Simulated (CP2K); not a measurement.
# SnGeH3F3 (SMILES [F][Sn]([F])([F])[GeH3]), step by step

Aim: a geometry optimisation (GFN2-xTB), then a short trajectory (GFN2-xTB) of SnGeH3F3. 

The results are computed with CP2K 2026.2.

4 further runs of the same task are left out: 3 that didn't finish, 1 set aside as unsound or not needed.

**1. The system as given**

SnGeH3F3 has 8 atoms, charge 0, and is taken as a singlet. SMILES: `[F][Sn]([F])([F])[GeH3]`. The coordinates come from a PBE0-D4/def2-TZVP relaxation. The run starts from this shape.

Bond lengths: F1–Sn2 1.903 Å, Sn2–F3 1.903 Å, Sn2–F4 1.903 Å, Sn2–Ge5 2.595 Å, Ge5–H6 1.528 Å, Ge5–H7 1.528 Å, Ge5–H8 1.528 Å. Some angles: F1–Sn2–F3 103.4°, F1–Sn2–F4 103.4°, F1–Sn2–Ge5 115.1°, F3–Sn2–F4 103.4°, F3–Sn2–Ge5 115.0°, F4–Sn2–Ge5 115.0°, Sn2–Ge5–H6 106.4°, Sn2–Ge5–H7 106.4°, Sn2–Ge5–H8 106.4°, H6–Ge5–H7 112.4°.

**2. A structure relaxation at GFN2-xTB (run 1)**

Contents of qs.inp:

```
&GLOBAL
  PROJECT qs
  RUN_TYPE GEO_OPT
  PRINT_LEVEL LOW
&END

! ionic moves
&MOTION
  &GEO_OPT
    OPTIMIZER BFGS
    MAX_ITER 100
    MAX_FORCE 4.5E-04
    RMS_FORCE 3.0E-04
  &END
  &PRINT
    &TRAJECTORY
      &EACH
        GEO_OPT 1
      &END
    &END
    &FORCES ON
      &EACH
        GEO_OPT 1
      &END
    &END
    &RESTART OFF
    &END
    &RESTART_HISTORY OFF
    &END
  &END
&END

&FORCE_EVAL
  METHOD QUICKSTEP
  &DFT
    CHARGE 0
    MULTIPLICITY 1
    ! Quickstep
    &QS
      METHOD XTB
      EPS_DEFAULT 1.0E-10
      &XTB
        GFN_TYPE TBLITE
        &TBLITE
          METHOD GFN2
        &END
        CHECK_ATOMIC_CHARGES F
      &END
    &END
    &POISSON
      PERIODIC NONE
      POISSON_SOLVER ANALYTIC
    &END
    ! SCF settings
    &SCF
      SCF_GUESS ATOMIC
      EPS_SCF 1.0E-07
      MAX_SCF 150
      ADDED_MOS 2
      &DIAGONALIZATION
        ALGORITHM STANDARD
      &END
      &MIXING
        METHOD DIRECT_P_MIXING
        ALPHA 0.4
      &END
      &SMEAR ON
        METHOD FERMI_DIRAC
        ELECTRONIC_TEMPERATURE [K] 300
      &END
    &END
    ! extra output
    &PRINT
      &MOMENTS
        PERIODIC F
        REFERENCE COM
        MAX_MOMENT 1
      &END
      &MULLIKEN OFF
      &END
      &HIRSHFELD OFF
      &END
    &END
  &END
  ! atoms, cell and kinds
  &SUBSYS
    ! box in angstrom
    &CELL
      ABC [angstrom] 12.5 12.3 10.7
      PERIODIC NONE
    &END
    &COORD
      F      0.017900    -2.258800     1.319300
      Sn     0.728000    -0.892000     0.201600
      F      2.358300    -0.421400     1.063500
      F      1.305000    -1.842300    -1.343000
      Ge    -0.878900     1.091700    -0.265800
      H     -1.204400     1.713300     1.091600
      H     -2.112900     0.498000    -0.944100
      H     -0.120900     2.054500    -1.178900
    &END
    &TOPOLOGY
      &CENTER_COORDINATES
      &END
    &END
  &END
&END
```

Launch:

```bash
$ OMP_NUM_THREADS=1 cp2k.psmp -i qs.inp -o qs.out
```

What it wrote:

```text
CP2K| version string:                                       CP2K version 2026.2
[...]
 GLOBAL| Method name                                                        CP2K
[...]
 GLOBAL| Run type                                                        GEO_OPT
[...]
                             - Atoms:                                          8
[...]
                             - Spherical basis functions:                     33
[...]
 Number of electrons:                                                         32
[...]
  *** SCF run converged in    25 steps ***
[...]
 ENERGY| Total FORCE_EVAL ( QS ) energy [hartree]            -19.845919969703370
[...]
 OPT| Step number                                                              0
[...]
 OPT| Total energy [hartree]                                      -19.8459199697
[...]
 OPT| Step number                                                             10
[...]
 OPT| Total energy [hartree]                                      -19.8508443731
[...]
 OPT| Step number                                                             11
[...]
 OPT| Total energy [hartree]                                      -19.8508454427
[...]
 ***                    GEOMETRY OPTIMIZATION COMPLETED                      ***
[...]
  *** SCF run converged in     1 steps ***
[...]
  Fermi energy:                                                -0.38193335784386
[...]
 TB_DIPOLE| Moment [Debye]         -5.46479739       6.74437098      -1.58928447
 TB_DIPOLE| Derivative [a.u.]       0.00000000       0.00000000       0.00000000
 ENERGY| Total FORCE_EVAL ( QS ) energy [hartree]            -19.850845442695153
[...]
```

It took 0.95 s on 1 thread of Arm Neoverse N1, shared host; peak memory 0.14 GiB.

The path in brief:

```
step  energy from the first frame kept (eV)  largest force (eV/Å)
   1                                 0.0000                0.4858
   2                                -0.0461                0.1870
   3                                -0.0606                0.1230
   4                                -0.0695                0.0914
   5                                -0.0709                0.0355
   6                                -0.0711                0.0149
   7                                -0.0713                0.0196
   8                                -0.0715                0.0316
   9                                -0.0717                0.0274
  10                                -0.0718                0.0124
  11                                -0.0718                0.0053
  12                                -0.0718                0.0053
```

After the run. Bond lengths: F1–Sn2 2.015 Å, Sn2–F3 2.015 Å, Sn2–F4 2.015 Å, Sn2–Ge5 2.648 Å, Ge5–H6 1.510 Å, Ge5–H7 1.510 Å, Ge5–H8 1.510 Å. Some angles: F1–Sn2–F3 105.3°, F1–Sn2–F4 105.3°, F1–Sn2–Ge5 113.4°, F3–Sn2–F4 105.3°, F3–Sn2–Ge5 113.4°, F4–Sn2–Ge5 113.4°, Sn2–Ge5–H6 107.2°, Sn2–Ge5–H7 107.2°, Sn2–Ge5–H8 107.2°, H6–Ge5–H7 111.7°.

**3. Molecular dynamics at GFN2-xTB (NVE dynamics) (run 2)**

Contents of gas.inp:

```
&GLOBAL
    PROJECT gas
    RUN_TYPE MD
    PRINT_LEVEL LOW
    SEED 2741
&END GLOBAL
&FORCE_EVAL
    METHOD QS
    &DFT
        &QS
            METHOD XTB
            EPS_DEFAULT 1.0E-10
            &XTB
                GFN_TYPE TBLITE
                &TBLITE
                    METHOD GFN2
                &END TBLITE
                CHECK_ATOMIC_CHARGES F
            &END XTB
        &END QS
        &POISSON
            PERIODIC NONE
            POISSON_SOLVER ANALYTIC
        &END POISSON
        &SCF
            SCF_GUESS ATOMIC
            EPS_SCF 1.0E-07
            MAX_SCF 150
            ADDED_MOS 2
            &DIAGONALIZATION
                ALGORITHM STANDARD
            &END DIAGONALIZATION
            &MIXING
                METHOD DIRECT_P_MIXING
                ALPHA 0.4
            &END MIXING
            &SMEAR ON
                METHOD FERMI_DIRAC
                ELECTRONIC_TEMPERATURE [K] 300
            &END SMEAR
        &END SCF
        &PRINT
            &MOMENTS
                PERIODIC F
                REFERENCE COM
                MAX_MOMENT 1
            &END MOMENTS
            &MULLIKEN OFF
            &END MULLIKEN
            &HIRSHFELD OFF
            &END HIRSHFELD
        &END PRINT
    &END DFT
    &SUBSYS
        &CELL
            ABC 12.6 12.4 10.9
            PERIODIC NONE
        &END CELL
        &COORD
            F      6.074605     3.917703     6.756818
            Sn     6.876047     5.334569     5.569499
            F      8.584839     5.888092     6.482303
            F      7.455140     4.364256     3.901359
            Ge     5.236864     7.358394     5.092486
            H      4.903605     7.985619     6.424940
            H      4.009712     6.789477     4.421406
            H      5.969689     8.322089     4.190190
        &END COORD
        &TOPOLOGY
            &CENTER_COORDINATES
            &END CENTER_COORDINATES
        &END TOPOLOGY
    &END SUBSYS
&END FORCE_EVAL
&MOTION
    &MD
        ENSEMBLE NVE
        STEPS 80
        TIMESTEP 1
        TEMPERATURE 100
    &END MD
    &PRINT
        &TRAJECTORY
            &EACH
                MD 1
            &END EACH
        &END TRAJECTORY
        &FORCES ON
            &EACH
                MD 1
            &END EACH
        &END FORCES
        &RESTART OFF
        &END RESTART
        &RESTART_HISTORY OFF
        &END RESTART_HISTORY
    &END PRINT
&END MOTION
```

Launch:

```bash
$ OMP_NUM_THREADS=1 cp2k.psmp gas.inp > gas.out
```

What it wrote:

```text
CP2K| version string:                                       CP2K version 2026.2
[...]
 GLOBAL| Method name                                                        CP2K
[...]
 GLOBAL| Run type                                                             MD
[...]
                             - Atoms:                                          8
[...]
                             - Spherical basis functions:                     33
[...]
 Number of electrons:                                                         32
[...]
  *** SCF run converged in    33 steps ***
[...]
 ENERGY| Total FORCE_EVAL ( QS ) energy [hartree]            -19.850845442717358
[...]
 MD| Step number                                                               1
[...]
  *** SCF run converged in    14 steps ***
[...]
  Fermi energy:                                                -0.38980853986220
[...]
 TB_DIPOLE| Moment [Debye]         -5.77569255       6.38485695      -1.69870703
 TB_DIPOLE| Derivative [a.u.]      -0.00001880      -0.00005102      -0.00001858
 ENERGY| Total FORCE_EVAL ( QS ) energy [hartree]            -19.849310350865927
[...]
 MD| Temperature [K]                              46.573997            65.386523
[...]
```

Run time: 4.5 s. Hardware: 1 thread of Arm Neoverse N1, shared host; peak memory 0.14 GiB.

Steps, from the record of the run:

```
step  potential energy change (eV)  largest force (eV/Å)  temperature (K)
   0                        0.0000                0.0053              100
   4                        0.0186                0.7425               77
   8                        0.0033                0.1047               96
  12                        0.0217                0.5714               73
  16                        0.0133                0.3043               83
  20                        0.0198                0.6143               75
  24                        0.0189                0.3799               76
  28                        0.0206                0.4262               74
  32                        0.0276                0.4640               65
  36                        0.0188                0.4192               76
  40                        0.0292                0.5896               63
  44                        0.0229                0.4723               71
  48                        0.0317                0.4794               60
  52                        0.0311                0.3087               60
  56                        0.0340                0.5268               57
  60                        0.0391                0.4351               50
  64                        0.0375                0.4952               52
  68                        0.0449                0.3271               43
  72                        0.0411                0.4161               47
  76                        0.0411                0.3610               47
  80                        0.0418                0.6500               47
```

**4. Results**

| quantity | value |
| --- | --- |
| run 1, GFN2-xTB: total energy at the end | -19.85085 Eh |
| run 1, GFN2-xTB: dipole moment (from atomic charges alone) | 8.82 D |
| run 2, GFN2-xTB: potential energy of the last frame | -19.84931 Eh |

**Reading.** The dipole (run 1, GFN2-xTB) comes from point charges on the atoms alone, without atomic dipoles, so it is partial. The optimisation (run 1, GFN2-xTB) took 11 steps and changed the energy by -0.134 eV. The run spans only 80 fs, so it is not equilibrated: the temperature averages 54 K over its second half, against 100 K at the start, as kinetic energy flows into the vibrations of a start near a minimum.
